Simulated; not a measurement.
# Hf2Mg: the cost of one run

Program: an electronic-structure code. Level of theory: DFT PBE, scalar-relativistic, plane waves, PAW. These are calculated values, not measurements.

### 1 Starting point

Symmetry: Fd-3m, No. 227, cubic system. Conventional cell: a = 8.540 Å, b = 8.540 Å, c = 8.540 Å, α = 90.00°, β = 90.00°, γ = 90.00°. Around Mg (site symmetry -43m) lie 4 Hf at 1.85 Å. Hf (site symmetry -3m) is surrounded by 2 Mg at 1.85 Å.

As a file:

```cif
data_structure
_symmetry_space_group_name_H-M 'Fd-3m:1'
_symmetry_Int_Tables_number 227
_cell_length_a 8.5397
_cell_length_b 8.5397
_cell_length_c 8.5397
_cell_angle_alpha 90.000
_cell_angle_beta 90.000
_cell_angle_gamma 90.000
_cell_volume 622.78
loop_
_atom_site_label
_atom_site_type_symbol
_atom_site_symmetry_multiplicity
_atom_site_Wyckoff_symbol
_atom_site_fract_x
_atom_site_fract_y
_atom_site_fract_z
_atom_site_occupancy
Mg1 Mg 8 a 0.50000 0.00000 0.50000 1
Hf1 Hf 16 c 0.12500 0.12500 0.12500 1
```

This is candidate A: beta-cristobalite type (Fd-3m, No. 227).

(A quick probe on a coarse mesh, which set the mesh and smearing, is not shown.)

### 3 A loose first relaxation (candidate A)

The input, input.yaml:

```yaml
crystal:
  lattice:
    - [0.0, 4.269870902, 4.269870902]
    - [4.269870902, 0.0, 4.269870902]
    - [4.269870902, 4.269870902, 0.0]
  atoms:
    - { symbol: Mg, position: [0.5, 0.5, 0.5] }
    - { symbol: Mg, position: [0.75, 0.75, 0.75] }
    - { symbol: Hf, position: [0.625, 0.625, 0.625] }
    - { symbol: Hf, position: [0.125, 0.625, 0.625] }
    - { symbol: Hf, position: [0.625, 0.625, 0.125] }
    - { symbol: Hf, position: [0.625, 0.125, 0.625] }
basis:
  ecutwfc: 420
kpoints:
  mp_grid: { grid: [4, 4, 4] }
hamiltonian:
  xc: pbe
scf:
  occupations: { method: gaussian, width: 0.1 }
  lower_state_search: "off"
output:
  forces: true
  stress: true
  eigenvalues: true
relax:
  adjacent_minimum: "off"
  f_tol: 0.04
  max_steps: 70
  cell: { stress_tol: 0.4 }
```

Started as:

```
$ dft run input.yaml --threads 1 --pin off --max-ram 2560MiB --backend cpu --events-out ev --progress --plain --runs-dir out
```

Q: Estimate wall time and peak memory on 1 thread of Arm Neoverse V1, shared host.

About 2.5 min, with a peak of 0.71 GiB.
